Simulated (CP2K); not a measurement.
# PM3 run of CH3BN2 (SMILES B1N=CN1)

What is the energy difference between two shapes of CH3BN2 at PM3? 

The results are computed with CP2K 2026.2.

## (1) Starting point

CH3BN2: 7 atoms, total charge 0, spin state singlet. As SMILES, `B1N=CN1`. The coordinates come from a GFN2-xTB relaxation.

Bond lengths: B1–N2 1.455 Å, N2–C3 1.302 Å, B1–N4 1.492 Å, C3–N4 1.378 Å, B1–H5 1.158 Å, C3–H6 1.081 Å, N4–H7 1.013 Å. Angles: B1–N2–C3 77.1°, N2–B1–N4 93.1°, N2–C3–N4 105.9°, B1–N4–C3 73.7°, N2–B1–H5 132.8°, N4–B1–H5 129.6°, N2–C3–H6 128.0°, N4–C3–H6 125.8°, B1–N4–H7 131.6°, C3–N4–H7 123.3°.

## (2) Energy and forces at PM3

calc.inp reads:

```
&GLOBAL
   PROJECT_NAME calc
   RUN_TYPE ENERGY_FORCE
   PRINT_LEVEL MEDIUM
&END GLOBAL
&FORCE_EVAL
   METHOD Quickstep
   &DFT
      CHARGE 0
      MULTIPLICITY 1
      &QS
         METHOD PM3
         EPS_DEFAULT 1.0E-10
         &SE
            &COULOMB
               CUTOFF [angstrom] 50
               RC_RANGE [angstrom] 0
            &END COULOMB
            &EXCHANGE
               CUTOFF [angstrom] 50
               RC_RANGE [angstrom] 0
            &END EXCHANGE
         &END SE
      &END QS
      &POISSON
         PERIODIC NONE
         POISSON_SOLVER ANALYTIC
      &END POISSON
      &SCF
         SCF_GUESS ATOMIC
         EPS_SCF 1.0E-06
         MAX_SCF 100
         ADDED_MOS 8
         &DIAGONALIZATION
            ALGORITHM STANDARD
         &END DIAGONALIZATION
         &MIXING
            METHOD DIRECT_P_MIXING
            ALPHA 0.4
         &END MIXING
      &END SCF
      &PRINT
         &MOMENTS
            PERIODIC F
            REFERENCE COM
            MAX_MOMENT 1
         &END MOMENTS
         &MO ON
            ENERGIES T
            OCCUPATION_NUMBERS T
            NDIGITS 6
            &EACH
               QS_SCF 0
            &END EACH
            ADD_LAST NUMERIC
         &END MO
         &HIRSHFELD OFF
         &END HIRSHFELD
      &END PRINT
   &END DFT
   &SUBSYS
      &CELL
         ABC [angstrom] 12.8 12.2 12.8
         PERIODIC NONE
      &END CELL
      &COORD
         UNIT bohr
         B     -0.8700110     1.2960876    -0.9956211
         N     -2.1634341     0.6371779     1.3391544
         C     -0.1630834    -0.7933259     1.3990020
         N      1.6339517     0.4324071    -0.0314450
         H     -1.5599122     1.5427157    -3.0571611
         H      0.0359615    -2.6450308     2.2398924
         H      3.0865086    -0.4700316    -0.8938405
      &END COORD
      &TOPOLOGY
         &CENTER_COORDINATES
         &END CENTER_COORDINATES
      &END TOPOLOGY
   &END SUBSYS
   &PRINT
      &FORCES ON
      &END FORCES
   &END PRINT
&END FORCE_EVAL
```

On the command line:

```console
$ OMP_NUM_THREADS=1 cp2k.psmp -i calc.inp -o calc.out
```

Log:

```text
CP2K| version string:                                       CP2K version 2026.2
[...]
 GLOBAL| Method name                                                        CP2K
[...]
 GLOBAL| Run type                                                   ENERGY_FORCE
[...]
                             - Atoms:                                          7
[...]
                             - Spherical basis functions:                     19
[...]
 Number of electrons:                                                         20
[...]
     1 P_Mix/Diag. 0.40E+00    0.0     0.64222481       -14.7736363487 -1.48E+01
[...]
    19 DIIS/Diag.  0.15E-06    0.0     0.00000049       -20.0582001764 -3.94E-12
  *** SCF run converged in    19 steps ***
  Core-core repulsion energy [eV]:                           1123.88035712405031
  Core Hamiltonian energy [eV]:                              -858.10784002347077
  Two-electron integral energy [eV]:                        -1623.16780314458788
  Electronic energy [eV]:                                   -1669.69174159576460
  Total energy [eV]:                                         -545.81138447171440
  Atomic reference energy [eV]:                               547.66061958724106
  Heat of formation [kcal/mol]:                                42.64437821273426
[...]
 SE_DIPOLE| Moment [Debye]         -2.41602739       2.02700003       1.50803631
 SE_DIPOLE| Derivative [a.u.]       0.00000000       0.00000000       0.00000000
 ENERGY| Total FORCE_EVAL ( QS ) energy [hartree]            -20.058200176402224
 FORCES| Atomic forces [hartree/bohr]
 FORCES|   Atom     x               y               z               |f|
 FORCES|      1 -1.24491996E-02  3.63397392E-02 -5.29706029E-02   6.54327439E-02
 FORCES|      2 -2.75138621E-02  1.91596160E-02  1.28868676E-02   3.59190040E-02
 FORCES|      3  8.40713581E-03 -7.87703751E-02  5.80682122E-02   9.82210222E-02
 FORCES|      4  5.51445142E-02  1.88913979E-02 -1.15450780E-02   5.94229854E-02
 FORCES|      5 -7.31783277E-03  7.17216198E-03 -1.86870470E-02   2.13118819E-02
 FORCES|      6  1.30382001E-03 -8.58576633E-03  9.91484399E-03   1.31802679E-02
 FORCES|      7 -1.75745756E-02  5.79322630E-03  2.33280400E-03   1.86512507E-02
 FORCES| Sum    -5.68989300E-16  4.71844785E-16  3.33066907E-16
 FORCES| Total atomic force                                       8.10752669E-16
[...]
```

Run time: 0.9 s. Hardware: 1 thread of Intel Xeon 6975P-C (Granite Rapids), shared host; peak memory 0.18 GiB.

## (3) The distorted shape, same level

run.inp reads:

```
&GLOBAL
    PROJECT_NAME run
    RUN_TYPE ENERGY_FORCE
    PRINT_LEVEL MEDIUM
&END

&FORCE_EVAL
    METHOD Quickstep
    &DFT
        # Quickstep
        &QS
            METHOD PM3
            EPS_DEFAULT 1.0E-10
            &SE
                &COULOMB
                    CUTOFF [angstrom] 50
                    RC_RANGE [angstrom] 0
                &END
                &EXCHANGE
                    CUTOFF [angstrom] 50
                    RC_RANGE [angstrom] 0
                &END
            &END
        &END
        # isolated system
        &POISSON
            PERIODIC NONE
            POISSON_SOLVER ANALYTIC
        &END
        # SCF settings
        &SCF
            SCF_GUESS ATOMIC
            EPS_SCF 1.0E-06
            MAX_SCF 100
            ADDED_MOS 8
            &DIAGONALIZATION
                ALGORITHM STANDARD
            &END
            &MIXING
                METHOD DIRECT_P_MIXING
                ALPHA 0.4
            &END
        &END
        # extra output
        &PRINT
            &MOMENTS
                PERIODIC F
                REFERENCE COM
                MAX_MOMENT 1
            &END
            &MO ON
                ENERGIES T
                OCCUPATION_NUMBERS T
                NDIGITS 6
                &EACH
                    QS_SCF 0
                &END
                ADD_LAST NUMERIC
            &END
            &HIRSHFELD OFF
            &END
        &END
    &END
    # atoms, cell and kinds
    &SUBSYS
        &CELL
            ABC 13 12.1 12.8
            PERIODIC NONE
        &END
        &COORD
            UNIT bohr
            B     -1.0242864     1.3221015    -0.8701131
            N     -2.4886994     0.7966802     1.3704294
            C     -0.2264591    -0.8223672     1.4923224
            N      1.9431619     0.6102530    -0.1586444
            H     -1.5493449     1.3969649    -3.2110302
            H      0.0222005    -2.6118812     2.1077457
            H      3.1056515    -0.4004897    -0.7430517
        &END
        &TOPOLOGY
            &CENTER_COORDINATES
            &END
        &END
    &END
    &PRINT
        &FORCES ON
        &END
    &END
&END
```

On the command line:

```console
$ OMP_NUM_THREADS=1 cp2k.psmp run.inp > run.out
```

Log:

```text
CP2K| version string:                                       CP2K version 2026.2
[...]
 GLOBAL| Method name                                                        CP2K
[...]
 GLOBAL| Run type                                                   ENERGY_FORCE
[...]
                             - Atoms:                                          7
[...]
                             - Spherical basis functions:                     19
[...]
 Number of electrons:                                                         20
[...]
     1 P_Mix/Diag. 0.40E+00    0.0     0.65139399       -15.0488098450 -1.50E+01
[...]
    19 DIIS/Diag.  0.26E-06    0.0     0.00000075       -19.9827303521 -9.16E-12
  *** SCF run converged in    19 steps ***
  Core-core repulsion energy [eV]:                           1065.91456978704241
  Core Hamiltonian energy [eV]:                              -848.82356806797304
  Two-electron integral energy [eV]:                        -1521.69749566375867
  Electronic energy [eV]:                                   -1609.67231589985226
  Total energy [eV]:                                         -543.75774611280997
  Atomic reference energy [eV]:                               547.66061958724106
  Heat of formation [kcal/mol]:                                90.00240756983948
[...]
 SE_DIPOLE| Moment [Debye]         -1.75397112       2.18951665       1.06690615
 SE_DIPOLE| Derivative [a.u.]       0.00000000       0.00000000       0.00000000
 ENERGY| Total FORCE_EVAL ( QS ) energy [hartree]            -19.982730352092378
 FORCES| Atomic forces [hartree/bohr]
 FORCES|   Atom     x               y               z               |f|
 FORCES|      1  2.36054673E-02  7.35260589E-03 -6.42080428E-02   6.88037184E-02
 FORCES|      2  1.21693095E-01 -7.02949560E-02  2.10889140E-03   1.40552615E-01
 FORCES|      3 -3.08705316E-02  1.35768615E-01 -5.05452412E-02   1.48124704E-01
 FORCES|      4 -1.93441743E-01  5.55082987E-02  1.14924997E-01   2.31751233E-01
 FORCES|      5 -9.17425579E-05  4.75312750E-03  2.60536175E-02   2.64837992E-02
 FORCES|      6  2.62565486E-03 -5.64442693E-02  2.82374506E-02   6.31680553E-02
 FORCES|      7  7.64798002E-02 -7.66434218E-02 -5.65716726E-02   1.22162712E-01
 FORCES| Sum    -2.77555756E-17  1.94289029E-16 -5.55111512E-17
 FORCES| Total atomic force                                       2.03960993E-16
[...]
```

Run time: 0.86 s. Hardware: 1 thread of Intel Xeon 6975P-C (Granite Rapids), shared host; peak memory 0.18 GiB.

## (4) Summary of results

At PM3:

| quantity | value |
| --- | --- |
| first shape: total energy | -20.05820 Eh |
| first shape: dipole moment | 3.50 D |
| first shape: HOMO energy | -9.91 eV |
| first shape: LUMO energy | -0.13 eV |
| first shape: HOMO–LUMO gap | 9.77 eV |
| first shape: heat of formation at this unrelaxed shape | 42.6 kcal/mol |
| first shape: largest force on an atom | 5.051 eV/Å |
| distorted shape: total energy | -19.98273 Eh |
| distorted shape: dipole moment | 3.00 D |
| distorted shape: HOMO energy | -10.06 eV |
| distorted shape: LUMO energy | -0.92 eV |
| distorted shape: HOMO–LUMO gap | 9.14 eV |
| distorted shape: heat of formation at this unrelaxed shape | 90.0 kcal/mol |
| distorted shape: largest force on an atom | 11.917 eV/Å |
| energy change with the atoms displaced | 2.054 eV |

In words: With the atoms displaced the energy rises by 2.05 eV (198 kJ/mol). The first shape isn't relaxed at this level, so the change isn't measured from a minimum. The largest force (first shape) is 5.05 eV/Å: the shape isn't a stationary point for this species at this level.
